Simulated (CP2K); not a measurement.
# revPBE-D3(BJ)/TZV2P-MOLOPT-PBE-GTH (core potential) run of SiHF3 (SMILES F[SiH](F)F)

What is the energy change on altering one bond length of SiHF3 at revPBE-D3(BJ)/TZV2P-MOLOPT-PBE-GTH (core potential)? 

The results are computed with CP2K 2026.2.

## (1) Starting point

The species is SiHF3 (5 atoms), meant as a singlet with charge 0. SMILES: `F[SiH](F)F`. Geometry: relaxed at PBE0-D4/def2-TZVP.

Bond lengths: F1–Si2 1.573 Å, Si2–F3 1.573 Å, Si2–F4 1.573 Å, Si2–H5 1.461 Å. Angles: F1–Si2–F3 108.3°, F1–Si2–F4 108.3°, F3–Si2–F4 108.3°, F1–Si2–H5 110.7°, F3–Si2–H5 110.7°, F4–Si2–H5 110.7°.

## (2) The energy at revPBE-D3(BJ)/TZV2P-MOLOPT-PBE-GTH (core potential)

molecule.xyz

```xyz
5

F     -0.447100    -0.082200     1.491300
Si     0.040700     0.001700    -0.001800
F     -0.597100     1.281400    -0.657200
F     -0.495900    -1.263300    -0.767200
H      1.499400     0.062400    -0.065100
```

run.inp

```
&GLOBAL
    PROJECT_NAME run
    RUN_TYPE ENERGY
    PRINT_LEVEL MEDIUM
&END GLOBAL

&FORCE_EVAL
    METHOD QUICKSTEP
    &DFT
        BASIS_SET_FILE_NAME BASIS_MOLOPT_UZH
        POTENTIAL_FILE_NAME POTENTIAL_UZH
        CHARGE 0
        MULTIPLICITY 1
        &QS
            METHOD GPW
            EPS_DEFAULT 1.0E-10
        &END QS
        &MGRID
            CUTOFF 400
            REL_CUTOFF 50
            NGRIDS 4
        &END MGRID
        &POISSON
            PERIODIC NONE
            POISSON_SOLVER MULTIPOLE
        &END POISSON
        &SCF
            SCF_GUESS ATOMIC
            EPS_SCF 1.0E-06
            MAX_SCF 30
            &OT ON
                MINIMIZER DIIS
                PRECONDITIONER FULL_ALL
            &END OT
            &OUTER_SCF
                EPS_SCF 1.0E-06
                MAX_SCF 8
            &END OUTER_SCF
        &END SCF
        &XC
            &XC_FUNCTIONAL
                &PBE
                    PARAMETRIZATION REVPBE
                &END PBE
            &END XC_FUNCTIONAL
            &VDW_POTENTIAL
                POTENTIAL_TYPE PAIR_POTENTIAL
                &PAIR_POTENTIAL
                    TYPE DFTD3(BJ)
                    PARAMETER_FILE_NAME dftd3.dat
                    REFERENCE_FUNCTIONAL revPBE
                    R_CUTOFF 15
                &END PAIR_POTENTIAL
            &END VDW_POTENTIAL
        &END XC
        &PRINT
            &MOMENTS
                PERIODIC F
                REFERENCE COM
                MAX_MOMENT 1
            &END MOMENTS
            &MO_CUBES
                NLUMO 3
                NHOMO -1
                WRITE_CUBE F
            &END MO_CUBES
            &HIRSHFELD OFF
            &END HIRSHFELD
        &END PRINT
    &END DFT
    &SUBSYS
        &CELL
            ABC [angstrom] 9.1 9.5 9.3
            PERIODIC NONE
        &END CELL
        &TOPOLOGY
            COORD_FILE_NAME molecule.xyz
            COORD_FILE_FORMAT XYZ
            &CENTER_COORDINATES
            &END CENTER_COORDINATES
        &END TOPOLOGY
        &KIND F
            BASIS_SET TZV2P-MOLOPT-PBE-GTH-q7
            POTENTIAL GTH-PBE-q7
        &END KIND
        &KIND Si
            BASIS_SET TZV2P-MOLOPT-PBE-GTH-q4
            POTENTIAL GTH-PBE-q4
        &END KIND
        &KIND H
            BASIS_SET TZV2P-MOLOPT-PBE-GTH-q1
            POTENTIAL GTH-PBE-q1
        &END KIND
    &END SUBSYS
&END FORCE_EVAL
```

Run with:

```bash
$ OMP_NUM_THREADS=1 cp2k.psmp run.inp > run.out
```

The program printed:

```text
CP2K| version string:                                       CP2K version 2026.2
[...]
 GLOBAL| Method name                                                        CP2K
[...]
 GLOBAL| Run type                                                         ENERGY
[...]
 DFT| Spin restricted Kohn-Sham (RKS) calculation                            RKS
 DFT| Multiplicity                                                             1
[...]
 DFT| Charge                                                                   0
[...]
 FUNCTIONAL| PBE:
[...]
 QS| Method:                                                                 GPW
[...]
 QS| Density cutoff [a.u.]:                                                200.0
[...]
 QS| Relative density cutoff [a.u.]:                                        25.0
[...]
                             - Atoms:                                          5
[...]
                             - Spherical basis functions:                    130
[...]
 Number of electrons:                                                         26
[...]
     1 OT DIIS     0.15E+00    0.9     0.15055249       -74.5694222082 -7.46E+01
[...]
     4 OT DIIS     0.15E+00    0.9     0.00000055       -77.5244485790 -8.90E-09
  *** SCF run converged in     4 steps ***
[...]
  Overlap energy of the core charge distribution:               0.00000005221689
  Self energy of the core charge distribution:               -204.72453818978877
  Core Hamiltonian energy:                                     57.45769102641442
  Hartree energy:                                              85.52860523434150
  Exchange-correlation energy:                                -15.78052065196269
  Dispersion energy:                                           -0.00568605022063
  Total energy:                                               -77.52444857899931
[...]
                     Mulliken Population Analysis
 #  Atom  Element  Kind  Atomic population                           Net charge
       1     F        1          7.327051                             -0.327051
       2     Si       2          2.959199                              1.040801
       3     F        1          7.326997                             -0.326997
       4     F        1          7.327019                             -0.327019
       5     H        3          1.059734                             -0.059734
 # Total charge                             26.000000                  0.000000
[...]
  Dipole moment [Debye]
    X=  0.1239834E+01 Y=  0.5010938E-01 Z= -0.5382522E-01  Total=      1.2420127
[...]
 WARNING : did not converge in ot_eigensolver
 number of iterations          299  exceeded maximum
 current gradient / target gradient   1.4027861264953076E-005  /    1.0000000000000001E-005
[...]
 HOMO - LUMO gap [eV] :    9.532006
 ENERGY| Total FORCE_EVAL ( QS ) energy [hartree]            -77.524448578999312
[...]
```

Wall time 34 s (1 thread of Arm Neoverse V2, shared host); peak memory 0.74 GiB.

## (3) The distorted shape, same level

gas.inp

```
&FORCE_EVAL
 METHOD QS
 &DFT
  BASIS_SET_FILE_NAME BASIS_MOLOPT_UZH
  POTENTIAL_FILE_NAME POTENTIAL_UZH
  CHARGE 0
  MULTIPLICITY 1
  &QS
   METHOD GPW
   EPS_DEFAULT 1.0E-10
  &END
  &MGRID
   CUTOFF 400
   REL_CUTOFF 50
   NGRIDS 4
  &END
  &POISSON
   PERIODIC NONE
   POISSON_SOLVER MULTIPOLE
  &END
  &SCF
   SCF_GUESS ATOMIC
   EPS_SCF 1.0E-06
   MAX_SCF 150
   ADDED_MOS 10
   &DIAGONALIZATION
    ALGORITHM STANDARD
   &END
   &MIXING
    METHOD PULAY_MIXING
    ALPHA 0.3
    NBUFFER 8
   &END
  &END
  &XC
   &XC_FUNCTIONAL
    &PBE
     PARAMETRIZATION REVPBE
    &END
   &END
   &VDW_POTENTIAL
    POTENTIAL_TYPE PAIR_POTENTIAL
    &PAIR_POTENTIAL
     TYPE DFTD3(BJ)
     PARAMETER_FILE_NAME dftd3.dat
     REFERENCE_FUNCTIONAL revPBE
     R_CUTOFF 15
    &END
   &END
  &END
  &PRINT
   &MOMENTS
    PERIODIC F
    REFERENCE COM
    MAX_MOMENT 1
   &END
   &MO ON
    ENERGIES T
    OCCUPATION_NUMBERS T
    NDIGITS 6
    &EACH
     QS_SCF 0
    &END
    ADD_LAST NUMERIC
   &END
   &HIRSHFELD OFF
   &END
  &END
 &END
 &SUBSYS
  &CELL
   ABC [angstrom] 9.6 11.1 10.2
   PERIODIC NONE
  &END
  &COORD
   F      0.196830     1.435823     2.409794
   Si     0.684630     1.519723     0.916694
   F      0.046830     2.799423     0.261294
   F     -0.495900    -1.263300    -0.767200
   H      2.143330     1.580423     0.853394
  &END
  &TOPOLOGY
   &CENTER_COORDINATES
   &END
  &END
  &KIND F
   BASIS_SET TZV2P-MOLOPT-PBE-GTH-q7
   POTENTIAL GTH-PBE-q7
  &END
  &KIND Si
   BASIS_SET TZV2P-MOLOPT-PBE-GTH-q4
   POTENTIAL GTH-PBE-q4
  &END
  &KIND H
   BASIS_SET TZV2P-MOLOPT-PBE-GTH-q1
   POTENTIAL GTH-PBE-q1
  &END
 &END
&END

&GLOBAL
 PROJECT_NAME gas
 RUN_TYPE ENERGY
 PRINT_LEVEL MEDIUM
&END
```

Run with:

```bash
$ OMP_NUM_THREADS=1 cp2k.psmp gas.inp > gas.out
```

The program printed:

```text
CP2K| version string:                                       CP2K version 2026.2
[...]
 GLOBAL| Method name                                                        CP2K
[...]
 GLOBAL| Run type                                                         ENERGY
[...]
 DFT| Spin restricted Kohn-Sham (RKS) calculation                            RKS
 DFT| Multiplicity                                                             1
[...]
 DFT| Charge                                                                   0
[...]
 FUNCTIONAL| PBE:
[...]
 QS| Method:                                                                 GPW
[...]
 QS| Density cutoff [a.u.]:                                                200.0
[...]
 QS| Relative density cutoff [a.u.]:                                        25.0
[...]
                             - Atoms:                                          5
[...]
                             - Spherical basis functions:                    130
[...]
 Number of electrons:                                                         26
[...]
     1 NoMix/Diag. 0.30E+00    1.1     0.79137460       -77.0941207529 -7.71E+01
[...]
    28 Pulay/Diag. 0.30E+00    1.2     0.00000049       -77.3048059496  1.20E-06
  *** SCF run converged in    28 steps ***
[...]
  Overlap energy of the core charge distribution:               0.00000004022747
  Self energy of the core charge distribution:               -204.72453818978877
  Core Hamiltonian energy:                                     56.92683361735204
  Hartree energy:                                              86.05453067915883
  Exchange-correlation energy:                                -15.55663269388972
  Dispersion energy:                                           -0.00499940263939
  Total energy:                                               -77.30480594957957
[...]
                     Mulliken Population Analysis
 #  Atom  Element  Kind  Atomic population                           Net charge
       1     F        1          7.259605                             -0.259605
       2     Si       2          3.017870                              0.982130
       3     F        1          7.259838                             -0.259838
       4     F        1          7.471798                             -0.471798
       5     H        3          0.990889                              0.009111
 # Total charge                             26.000000                  0.000000
[...]
  Dipole moment [Debye]
    X=  0.3439890E+01 Y=  0.4980009E+01 Z=  0.2932505E+01  Total=      6.7255420
 ENERGY| Total FORCE_EVAL ( QS ) energy [hartree]            -77.304805949579574
[...]
```

Wall time 33 s (1 thread of Arm Neoverse V2, shared host); peak memory 1.4 GiB.

## (4) What came out

At revPBE-D3(BJ)/TZV2P-MOLOPT-PBE-GTH (core potential):

| quantity | value |
| --- | --- |
| first shape: total energy | -77.52445 Eh |
| first shape: dipole moment | 1.24 D |
| first shape: HOMO energy | -9.57 eV |
| first shape: LUMO energy | -0.04 eV |
| first shape: HOMO–LUMO gap | 9.53 eV |
| first shape: dispersion energy | -14.93 kJ/mol |
| distorted shape: total energy | -77.30481 Eh |
| distorted shape: dipole moment | 6.73 D |
| distorted shape: HOMO energy | -6.26 eV |
| distorted shape: LUMO energy | -6.09 eV |
| distorted shape: HOMO–LUMO gap | 0.17 eV |
| distorted shape: dispersion energy | -13.13 kJ/mol |
| energy change with the Si2–F4 bond stretched from 1.573 to 3.460 Å | 5.977 eV |

One bond (distorted shape) is far stretched, which a spin-restricted single reference describes badly; a broken-symmetry solution may lie lower. With the Si2–F4 bond stretched from 1.573 to 3.460 Å the energy rises by 5.98 eV (138 kcal/mol). The first shape isn't relaxed at this level, so the change isn't measured from a minimum. A restricted reference can't describe the breaking bond well at this length.
